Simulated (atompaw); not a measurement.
# Pseudopotential generation for copper: PAW (atompaw), PBE

Do these settings give a usable potential? It is generated, then checked for scattering, ghosts and hardness.

The numbers are computed with atompaw 4.2.0.5 (PBE, scalar-relativistic, spin-unpolarised reference atom).

### Step 1. The design

The settings as typed:

```
element                 : copper (Cu, Z = 29)
type                    : PAW
frozen core             : [Ar]
valence charge          : 11
reference configuration : 3d10 4s0 4p1
partial waves           : 4s (bound, empty): rc 2.20 bohr; 4s channel at 2.9 Ry: rc 2.20 bohr; 4p (bound): rc 2.20 bohr; 4p channel at 1.3 Ry: rc 2.20 bohr; 3d (bound): rc 0.95 bohr; 3d channel at 4.3 Ry: rc 0.95 bohr
local potential         : troulliermartins scheme with l = 3 at 0 Ry, radius 1.75 bohr
core correction         : smooth core density matched at 1.80 bohr
augmentation charge     : sinc compensation charge, radius 1.90 bohr; PAW radius 2.20 bohr; waves and projectors: custom rrkj gramschmidtortho
```

### Step 2. Generating the potential

Cu.input reads:

```
Cu 29
GGA-PBE scalarrelativistic loggrid 1500 logderivrange -3 5 201
4 4 3 0 0 0
4 0 0
4 1 1
0 0 0
c
c
c
v
c
c
v
v
2
2.20 1.90 1.75 1.80
y
2.9
n
y
1.3
n
y
4.3
n
custom rrkj gramschmidtortho sinc
3 0 troulliermartins
2.20
2.20
2.20
2.20
0.95
0.95
PWSCFOUT
UPFDX 0.0125d0 UPFXMIN -7.d0 UPFZMESH 29.d0
END
```

Run with:

```bash
$ atompaw < Cu.input > Cu.log
```

What the program wrote to the file Cu (summary file):

```text
 Completed calculations for Cu (AE)

 Exchange-correlation type: GGA, Perdew-Burke-Ernzerhof

 Radial integration grid is logarithmic 
 r0 =   2.8831811E-04 h =   8.3612251E-03   n =      1500 rmax =   8.0000000E+01

 Scalar relativistic calculation

 AEatom converged in  37 iterations
   nz     =  29.00
   delta  =       6.260700509517E-17

 All Electron Orbital energies:         
  n  l      occupancy      energy
  1  0      2.0000000E+00 -6.5070517E+02
  2  0      2.0000000E+00 -7.8235305E+01
  3  0      2.0000000E+00 -8.5869412E+00
  4  0      0.0000000E+00 -4.4615244E-01
  2  1      6.0000000E+00 -6.7542261E+01
  3  1      6.0000000E+00 -5.4600786E+00
  4  1      1.0000000E+00 -1.2604864E-01
  3  2      1.0000000E+01 -5.2574805E-01

 Total energy
   Total                    :    -3309.39429601126767

 ---
 Completed calculations for Cu (SC)

 Exchange-correlation type: GGA, Perdew-Burke-Ernzerhof

 Radial integration grid is logarithmic 
 r0 =   2.8831811E-04 h =   8.3612251E-03   n =      1500 rmax =   8.0000000E+01

 Scalar relativistic calculation

 SCatom converged in   1 iterations
   nz     =  29.00
   delta  =       8.285706198175E-18

 Valence Electron Orbital energies:         
  n  l      occupancy      energy
   4  0      0.0000000E+00 -4.4615244E-01
   4  1      1.0000000E+00 -1.2604864E-01
   3  2      1.0000000E+01 -5.2574805E-01

 Total energy
   Total                    :    -3309.39429601161282
   Valence                  :     -212.67211591773551

 PAW parameters: 
       lmax =            2
         rc =    2.2142959144224030     
        irc =         1071
   rc_shape =    1.9048652701433539     
    rc_vloc =    1.7520487742304323     
    rc_core =    1.8116465797100556     
   Vloc: Norm-conserving Troullier-Martins with l= 3;e=   0.0000E+00
   Projector type: RRKJ pseudization + Gram-Schmidt ortho.
   Sinc^2 compensation charge shape zeroed at   1.9049E+00

 Number of basis functions     6
 No.   n  nodes  l      Energy         Cp coeff         Occ
  1    4    3    0   -0.4461524E+00  0.1000000E+01  0.0000000E+00
  2  999    4    0    0.2900000E+01  0.4558779E-01  0.0000000E+00
  3    4    2    1   -0.1260486E+00  0.1000000E+01  0.1000000E+01
  4  999    3    1    0.1300000E+01  0.1669141E-01  0.0000000E+00
  5    3    0    2   -0.5257481E+00  0.1000000E+01  0.1000000E+02
  6  999    1    2    0.4300000E+01 -0.2458068E-02  0.0000000E+00

 Eigenvalues of overlap operator (in the basis of projectors):
    1        8.57651981E-03
    2        3.58587600E-01
    3        3.19037347E+00
    4        4.91310783E+00
    5        1.93155134E+01
    6        3.51914994E+03

 Orbital leakage outside PAW augmentation regions
   orb  is_core?  %out_of_sphere
   1 0    T           0.00
   2 0    T           0.00
   3 0    T           0.02
   4 0    F          66.00
   2 1    T           0.00
   3 1    T           0.11
   4 1    F          90.30
   3 2    F           5.79

 Summary of PAW energies
   Total valence energy     :   -212.67211947009258
   Smooth energy            :     62.50386206574548
   One center               :   -275.17598153583805
   Smooth kinetic           :     98.20880819702320
   Vloc energy              :    -25.77707753181431
   Smooth exch-corr         :    -12.48913948980463
   One-center xc            :   -122.47272429003046
```

It took 3.9 s on 1 thread of Intel Xeon 6975P-C, shared host.

All-electron and pseudo partial waves u(r) = r·R(r), from the program's wave files:

| r (bohr) | 4p AE | 4p PS |
| --- | --- | --- |
| 0.085 | 0.0776 | 0.0011 |
| 0.169 | 0.0733 | 0.0043 |
| 0.254 | 0.0004 | 0.0097 |
| 0.338 | -0.0754 | 0.0171 |
| 0.423 | -0.1277 | 0.0265 |
| 0.508 | -0.1504 | 0.0377 |
| 0.592 | -0.1485 | 0.0506 |
| 0.677 | -0.1288 | 0.0652 |
| 0.762 | -0.0977 | 0.0812 |
| 0.846 | -0.0606 | 0.0982 |
| 0.931 | -0.0200 | 0.1166 |
| 1.015 | 0.0210 | 0.1355 |
| 1.100 | 0.0619 | 0.1554 |
| 1.185 | 0.1012 | 0.1759 |
| 1.269 | 0.1382 | 0.1964 |
| 1.354 | 0.1733 | 0.2173 |
| 1.438 | 0.2056 | 0.2380 |
| 1.523 | 0.2358 | 0.2587 |
| 1.608 | 0.2637 | 0.2791 |
| 1.692 | 0.2889 | 0.2988 |
| 1.777 | 0.3123 | 0.3180 |
| 1.862 | 0.3335 | 0.3365 |
| 1.946 | 0.3525 | 0.3538 |
| 2.031 | 0.3698 | 0.3702 |
| 2.115 | 0.3852 | 0.3853 |
| 2.200 | 0.3992 | 0.3992 |

### Step 3. Does it scatter like the atom?

Taken from the files of the generation run. The phase is arctan(r·u′/u) with u = r·R, unwrapped, with energies in Ry. A pole is an energy at which the radial function vanishes at the test radius. The pseudo phase is shifted by a multiple of π to meet the all-electron one at the reference energy. Levels narrower than the energy grid can be missing from the poles. The last column is the largest difference on the grid between −1 and +1 Ry.

```tsv
channel	radius (bohr)	reference (Ry)	poles AE	poles PS	window around the reference with phases within 0.05 rad (Ry)	largest difference near zero (rad)
s	2.21	-0.45	2.40	2.40, 3.38	below 3.4	0.001
p	2.21	-0.13	3.68	3.61	the whole range	0.000
d	2.21	-0.53	-0.33	-0.33	the whole range	0.000
```

Phases (rad) along the scan:

| E (Ry) | s AE | s PS | p AE | p PS |
| --- | --- | --- | --- | --- |
| -3.00 | 1.245 | 1.244 | 1.294 | 1.292 |
| -2.52 | 1.198 | 1.197 | 1.265 | 1.264 |
| -2.04 | 1.128 | 1.127 | 1.227 | 1.226 |
| -1.56 | 1.011 | 1.010 | 1.174 | 1.173 |
| -1.08 | 0.781 | 0.781 | 1.093 | 1.093 |
| -0.60 | 0.254 | 0.254 | 0.958 | 0.957 |
| -0.12 | -0.592 | -0.592 | 0.692 | 0.692 |
| 0.36 | -1.095 | -1.096 | 0.123 | 0.123 |
| 0.84 | -1.317 | -1.317 | -0.643 | -0.643 |
| 1.32 | -1.433 | -1.434 | -1.084 | -1.084 |
| 1.80 | -1.507 | -1.507 | -1.292 | -1.292 |
| 2.28 | -1.560 | -1.560 | -1.407 | -1.407 |
| 2.76 | -1.601 | -1.601 | -1.480 | -1.481 |
| 3.24 | -1.638 | -1.639 | -1.532 | -1.536 |
| 3.72 | -1.673 | -4.813 | -1.574 | -1.581 |
| 4.20 | -1.710 | -4.849 | -1.609 | -1.623 |
| 4.68 | -1.751 | -4.888 | -1.642 | -1.670 |

### Step 4. Plane-wave convergence, by spherical Bessel functions

A separate test, outside the generator: the pseudo-atom's Hamiltonian at the reference potential is diagonalised in spherical Bessel functions j_l(qr) that vanish at 20 bohr, with q² up to the cutoff.

All-electron valence levels (Ry): 4s -0.4462, 4p -0.1260, 3d -0.5257. The lowest levels of each channel (Ry) by cutoff; the last column sums, over occupied levels, occupation times the distance from the level at 400 Ry. A positive value at high cutoff is not a bound level.

| cutoff (Ry) | s #1 | p #1 | d #1 | f #1 | Σ f·Δε (mRy) |
| --- | --- | --- | --- | --- | --- |
| 8 | -0.4461 | -0.1260 | 0.0271 | 0.0848 | 5527.8 |
| 21 | -0.4462 | -0.1260 | 0.0265 | 0.0848 | 5521.8 |
| 50 | -0.4462 | -0.1260 | 0.0230 | 0.0848 | 5486.1 |
| 90 | -0.4462 | -0.1260 | -0.4840 | 0.0848 | 416.4 |
| 160 | -0.4462 | -0.1260 | -0.5248 | 0.0848 | 9.1 |
| 180 | -0.4462 | -0.1260 | -0.5253 | 0.0848 | 3.8 |
| 260 | -0.4462 | -0.1260 | -0.5256 | 0.0848 | 0.9 |
| 350 | -0.4462 | -0.1260 | -0.5256 | 0.0848 | 0.1 |
| 400 | -0.4462 | -0.1260 | -0.5257 | 0.0848 | 0.0 |

The sum stays within 10 mRy from 160 Ry and within 1 mRy from 260 Ry. The sum leaves out empty levels, which can need more. Ghost test: no level below the all-electron spectrum of its channel (s, p, d, f tested).

### Step 5. Outcome

| quantity | value |
| --- | --- |
| cutoffs for 10 and 1 mRy, occupied levels | 160 Ry and 260 Ry |
| bound ghosts | none found |
| largest phase difference near zero energy, channels read | 0.001 rad |
| lowest eigenvalue of the overlap (Bessel basis) | 0.500 (s) |
| share of valence orbitals outside the PAW sphere | 4s 66 %, 4p 90 %, 3d 6 % |
| UPF file | written |

What this shows: By its cutoff, 160 Ry for the looser tolerance, it is very hard. The slowest occupied level is 3d: taken alone it needs 160 Ry to come within 1 mRy, against 6 Ry or less for 4p. It is free of bound ghosts as far as tested. Near zero energy the phases of the channels with partial waves agree within 0.001 rad.
